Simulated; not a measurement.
# CH7BOSi: energies of removing a hydrogen in Python

The task is energies of removing a hydrogen, for CH7BOSi.

Computed with the Python package of the program. Level of theory: PBE0+D4/cc-pVDZ.

### Step 1. The structure

Bond lengths: O1–C2 1.340 Å, C2–B3 1.579 Å, B3–Si4 1.957 Å, O1–H5 1.034 Å, C2–H6 1.113 Å, C2–H7 1.136 Å, B3–H8 1.186 Å, Si4–H9 1.530 Å, Si4–H10 1.407 Å, Si4–H11 1.528 Å. Angles (14 of 16 angles, heavy atoms first): O1–C2–B3 106.6°, C2–B3–Si4 120.9°, O1–C2–H6 110.8°, O1–C2–H7 111.6°, B3–C2–H6 111.1°, B3–C2–H7 108.7°, C2–O1–H5 107.5°, C2–B3–H8 120.1°, Si4–B3–H8 118.4°, B3–Si4–H9 109.2°, B3–Si4–H10 114.0°, B3–Si4–H11 106.7°, H6–C2–H7 108.0°, H9–Si4–H10 110.7°.

No structure file is read: the coordinates are typed or built in the script.

### Step 2. The script

The input, run_bde.py:

```python
import dft
from ase import Atoms


def energy(molecule, charge=0, unpaired=0):
    calc = (
        molecule.calculation()
        .basis(gaussian="cc-pVDZ")
        .functional("PBE0", dispersion="d4")
    )
    if charge:
        calc = calc.charge(charge)
    if unpaired:
        calc = calc.spin("collinear", total=unpaired)
    report = calc.run(threads=1, backend="cpu").report
    if report["published_state_doubts"]:
        print("  doubts:", report["published_state_doubts"])
    return report["free_energy_ev"]

def without(molecule, index):
    rest = dft.Crystal.molecule()
    for i, site in enumerate(molecule.cartesian_sites):
        if i != index:
            rest = rest.atom(site.symbol, site.position_ang)
    return rest

atoms = Atoms(["O", "C", "B", "Si", "H", "H", "H", "H", "H", "H", "H"], positions=[
    [-1.3021, 1.4353, -0.9834],
    [-0.1702, 1.1919, -0.3086],
    [0.2408, -0.2968, -0.6385],
    [0.5202, -1.6014, 0.7927],
    [-1.5743, 2.4139, -0.7914],
    [-0.324, 1.3329, 0.785],
    [0.6689, 1.8833, -0.6369],
    [0.5402, -0.6007, -1.7455],
    [0.1193, -0.9751, 2.1302],
    [1.8306, -2.1106, 0.856],
    [-0.4838, -2.7298, 0.5612],
])
system = dft.Crystal.molecule_from_ase(atoms)

whole = energy(system, 0)
hydrogen = energy(dft.Crystal.molecule().atom("H", (0, 0, 0)), 0, 1)
print(f"E(molecule) = {whole:.5f} eV, E(H) = {hydrogen:.5f} eV")
for index in [4, 6, 7]:
    radical = energy(without(system, index), 0, 1)
    print(f"H{index}: homolysis {(radical + hydrogen - whole):.3f} eV")
```

### Step 3. The input behind the calls

The engine receives this input (first run):

```yaml
crystal:
  periodic: [false, false, false]
  atoms:
    - { symbol: O, position_ang: [-1.3021, 1.4353, -0.9834] }
    - { symbol: C, position_ang: [-0.1702, 1.1919, -0.3086] }
    - { symbol: B, position_ang: [0.2408, -0.2968, -0.6385] }
    - { symbol: Si, position_ang: [0.5202, -1.6014, 0.7927] }
    - { symbol: H, position_ang: [-1.5743, 2.4139, -0.7914] }
    - { symbol: H, position_ang: [-0.324, 1.3329, 0.785] }
    - { symbol: H, position_ang: [0.6689, 1.8833, -0.6369] }
    - { symbol: H, position_ang: [0.5402, -0.6007, -1.7455] }
    - { symbol: H, position_ang: [0.1193, -0.9751, 2.1302] }
    - { symbol: H, position_ang: [1.8306, -2.1106, 0.856] }
    - { symbol: H, position_ang: [-0.4838, -2.7298, 0.5612] }
basis:
  gaussian:
    orbitals: cc-pVDZ
hamiltonian:
  xc: pbe0
  dispersion: d4
```

### Step 4. Running it

Command:

```bash
$ python run_bde.py
```

Log:

```text
E(molecule) = -11742.33864 eV, E(H) = -13.61358 eV
H4: homolysis 4.043 eV
H6: homolysis 3.868 eV
H7: homolysis 4.397 eV
```

Wall time 22 s (1 thread of Arm Neoverse V2, shared host); peak memory 0.29 GiB.

### Step 5. Inputs of later runs

The engine's inputs for some of the other runs:

Run 2, against run 1:

```diff
@@ -4,11 +4 @@
-    - { symbol: O, position_ang: [-1.3021, 1.4353, -0.9834] }
-    - { symbol: C, position_ang: [-0.1702, 1.1919, -0.3086] }
-    - { symbol: B, position_ang: [0.2408, -0.2968, -0.6385] }
-    - { symbol: Si, position_ang: [0.5202, -1.6014, 0.7927] }
-    - { symbol: H, position_ang: [-1.5743, 2.4139, -0.7914] }
-    - { symbol: H, position_ang: [-0.324, 1.3329, 0.785] }
-    - { symbol: H, position_ang: [0.6689, 1.8833, -0.6369] }
-    - { symbol: H, position_ang: [0.5402, -0.6007, -1.7455] }
-    - { symbol: H, position_ang: [0.1193, -0.9751, 2.1302] }
-    - { symbol: H, position_ang: [1.8306, -2.1106, 0.856] }
-    - { symbol: H, position_ang: [-0.4838, -2.7298, 0.5612] }
+    - { symbol: H, position_ang: [0.0, 0.0, 0.0] }
@@ -20,0 +11,3 @@
+magnetization:
+  spin_polarized: true
+  initial_magnetization: 1.0
```

Run 3, against run 1:

```diff
@@ -8 +7,0 @@
-    - { symbol: H, position_ang: [-1.5743, 2.4139, -0.7914] }
@@ -20,0 +20,3 @@
+magnetization:
+  spin_polarized: true
+  initial_magnetization: 1.0
```

Run 4, against run 1:

```diff
@@ -10 +9,0 @@
-    - { symbol: H, position_ang: [0.6689, 1.8833, -0.6369] }
@@ -20,0 +20,3 @@
+magnetization:
+  spin_polarized: true
+  initial_magnetization: 1.0
```

### Step 6. What the script built

Run 5 starts from these 10 atoms:

```xyz
10

O    -1.302    1.435   -0.983
C    -0.170    1.192   -0.309
B     0.241   -0.297   -0.638
Si    0.520   -1.601    0.793
H    -1.574    2.414   -0.791
H    -0.324    1.333    0.785
H     0.669    1.883   -0.637
H     0.119   -0.975    2.130
H     1.831   -2.111    0.856
H    -0.484   -2.730    0.561
```

### Step 7. The runs side by side

The 5 runs, in the order started:

```tsv
run	system	unpaired or total moment	energy (eV)	<S²>	SCF cycles	CPU time (s)
1	CH7BOSi	not set	-11742.3386	0.00	16	2.3
2	H	1	-13.6136	0.75	6	0.04
3	CH6BOSi	1	-11724.6825	0.76	45	9.3
4	CH6BOSi	1	-11724.8567	0.76	20	4.3
5	CH6BOSi	1	-11724.3282	0.75	29	5.5
```

Totals carry meaning only in balanced differences at one level of theory.

### Step 8. Outcome

| quantity | value |
| --- | --- |
| weakest bond to hydrogen among those tried (homolysis) | H6 (counted from 0), 3.868 eV |
| runs compared | 5 |

**Reading.** The fragments aren't relaxed and zero-point energy is left out, so these aren't bond dissociation enthalpies. All 5 runs converged (6 to 45 cycles). The geometry is a force-field or estimated start, not a minimum of this method, and the basis set is short of its limit. All parts are taken at fixed geometry, without zero-point energy.
